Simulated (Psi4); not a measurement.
# InH2F (SMILES [F][InH2]) at M06-2X/def2-SV(P) (core potential, sweep point 1)

What is the vertical ionisation energy of InH2F at M06-2X/def2-SV(P) (core potential, sweep point 1)? 

Program for the calculation: Psi4 1.11.

## (1) The molecule

The species is InH2F (4 atoms), meant as a singlet with charge 0. SMILES: `[F][InH2]`. The shape is that of a PBE0-D4/def2-TZVP optimisation.

Bond lengths: F1–In2 1.961 Å, In2–H3 1.702 Å, In2–H4 1.702 Å. Angles: F1–In2–H3 110.4°, F1–In2–H4 110.4°, H3–In2–H4 139.2°.

## (2) The energy at M06-2X/def2-SV(P) (core potential, sweep point 1)

The input, job.inp:

```
memory 1600 MB

molecule m {
  F     -1.631800    -0.629400     0.188600
  In     0.194400     0.052300    -0.026300
  H      1.304300    -0.965100     0.767900
  H      0.188600     1.481900    -0.950400
  symmetry c1
}

set {
  reference rks
  puream true
  scf_type pk
  dft_radial_points 99
  dft_spherical_points 590
}

E, wfn = energy('m06-2x/def2-SV(P)', return_wfn=True)
```

On the command line:

```bash
$ psi4 -n 1 job.inp job.out
```

job.out:

```text
[...]
    !!!  WARNING: ECP capability is in beta. Please check occupations closely.  !!!
[...]
  Running in c1 symmetry.
[...]
  Nuclear repulsion =   67.384355870191271
[...]
  Multiplicity = 1
[...]
  Nalpha       = 16
  Nbeta        = 16
[...]
    Number of basis functions: 44
[...]
   @RKS iter   1:  -290.87748801048366   -1.26840e+00   1.13592e-02 DIIS/ADIIS
[...]
   @RKS iter   8:  -290.97618885421053   -8.16448e-09   2.18906e-07 DIIS
[...]
    Orbital Energies [Eh]
    ---------------------
    Doubly Occupied:
       1A    -25.147850     2A     -4.903064     3A     -3.286976
       4A     -3.275905     5A     -3.275291     6A     -1.182558
       7A     -0.907832     8A     -0.901717     9A     -0.899329
      10A     -0.895849    11A     -0.892000    12A     -0.503769
      13A     -0.429650    14A     -0.420399    15A     -0.405774
      16A     -0.361784
[...]
  @RKS Final Energy:  -290.97618885421053
   => Energetics <=
    Nuclear Repulsion Energy =             67.3843558701912713
    One-Electron Energy =                -610.2694891437255365
    Two-Electron Energy =                 265.4119846449048055
    DFT Exchange-Correlation Energy =     -13.5030402255810671
    Empirical Dispersion Energy =           0.0000000000000000
    VV10 Nonlocal Energy =                  0.0000000000000000
    Total Energy =                       -290.9761888542105339
[...]
 Multipole Moments:
 ------------------------------------------------------------------------------------
     Multipole            Electronic (a.u.)      Nuclear  (a.u.)        Total (a.u.)
 ------------------------------------------------------------------------------------
 L = 1.  Multiply by 2.5417464519 to convert [e a0] to [Debye]
 Dipole X            :         15.1763191          -14.0316850            1.1446341
 Dipole Y            :          5.6650416           -5.2377961            0.4272456
 Dipole Z            :         -1.7859355            1.6512309           -0.1347046
 Magnitude           :                                                    1.2291751
[...]
```

Run time: 6.6 s. Hardware: 1 thread of Intel Xeon Platinum 8488C (Sapphire Rapids), shared host; peak memory 0.84 GiB.

## (3) The doublet cation

The input, input.inp:

```
memory 1600 mb

molecule molecule1 {
  1 2
  F     -1.631800    -0.629400     0.188600
  In     0.194400     0.052300    -0.026300
  H      1.304300    -0.965100     0.767900
  H      0.188600     1.481900    -0.950400
  units angstrom
  symmetry c1
}

set basis def2-SV(P)
set reference uks
set puream true
set scf_type pk
set dft_radial_points 99
set dft_spherical_points 590
set maxiter 150

E, wfn = energy("m06-2x", return_wfn=True)
```

On the command line:

```bash
$ psi4 -i input.inp -o input.out -n 1
```

input.out:

```text
[...]
    !!!  WARNING: ECP capability is in beta. Please check occupations closely.  !!!
[...]
  Running in c1 symmetry.
[...]
  Nuclear repulsion =   67.384355870191271
[...]
  Multiplicity = 2
[...]
  Nalpha       = 16
  Nbeta        = 15
[...]
    Number of basis functions: 44
[...]
   @UKS iter   1:  -290.44412390160653   -8.35038e-01   1.11714e-02 ADIIS/DIIS
[...]
   @UKS iter  11:  -290.56004196999862   -4.55543e-09   6.58530e-07 DIIS
[...]
   @S^2 Observed:                7.785010863E-01
[...]
    Orbital Energies [Eh]
    ---------------------
    Alpha Occupied:
       1A    -25.446895     2A     -5.186117     3A     -3.565559
       4A     -3.563688     5A     -3.558277     6A     -1.472281
       7A     -1.193180     8A     -1.182985     9A     -1.182147
      10A     -1.178820    11A     -1.173421    12A     -0.789689
      13A     -0.730519    14A     -0.699810    15A     -0.693461
      16A     -0.676748
    Alpha Virtual:
      17A     -0.268911    18A     -0.240136    19A     -0.183105
      20A     -0.081078    21A     -0.046332    22A     -0.006217
      23A     -0.001321    24A      0.046517    25A      0.083107
[...]
  @UKS Final Energy:  -290.56004196999862
   => Energetics <=
    Nuclear Repulsion Energy =             67.3843558701912713
    One-Electron Energy =                -601.2698092404988301
    Two-Electron Energy =                 256.6602539028102115
    DFT Exchange-Correlation Energy =     -13.3348425025012727
    Empirical Dispersion Energy =           0.0000000000000000
    VV10 Nonlocal Energy =                  0.0000000000000000
    Total Energy =                       -290.5600419699986219
[...]
 Multipole Moments:
 ------------------------------------------------------------------------------------
     Multipole            Electronic (a.u.)      Nuclear  (a.u.)        Total (a.u.)
 ------------------------------------------------------------------------------------
 L = 1.  Multiply by 2.5417464519 to convert [e a0] to [Debye]
 Dipole X            :         15.5846577          -14.0316850            1.5529727
 Dipole Y            :          5.8176627           -5.2377961            0.5798666
 Dipole Z            :         -1.8340872            1.6512309           -0.1828563
 Magnitude           :                                                    1.6677548
[...]
```

Run time: 11 s. Hardware: 1 thread of Intel Xeon Platinum 8488C (Sapphire Rapids), shared host; peak memory 0.84 GiB.

## (4) Outcome

At M06-2X/def2-SV(P) (core potential, sweep point 1):

| quantity | value |
| --- | --- |
| singlet InH2F: total energy | -290.97619 Eh |
| singlet InH2F: dipole moment | 3.12 D |
| singlet InH2F: HOMO energy | -9.84 eV |
| singlet InH2F: LUMO energy | -1.25 eV |
| singlet InH2F: HOMO–LUMO gap | 8.60 eV |
| doublet cation: total energy | -290.56004 Eh |
| doublet cation: HOMO energy (highest over α and β) | -17.25 eV |
| doublet cation: LUMO energy (lowest over α and β) | -12.80 eV |
| doublet cation: ⟨S²⟩ | 0.779 |
| vertical ionisation energy (to the doublet cation) | 11.324 eV |

**Reading.** The vertical ionisation energy comes to 11.32 eV (1093 kJ/mol). −ε(HOMO) before ionisation, 9.84 eV, is 1.48 eV below this ionisation energy.
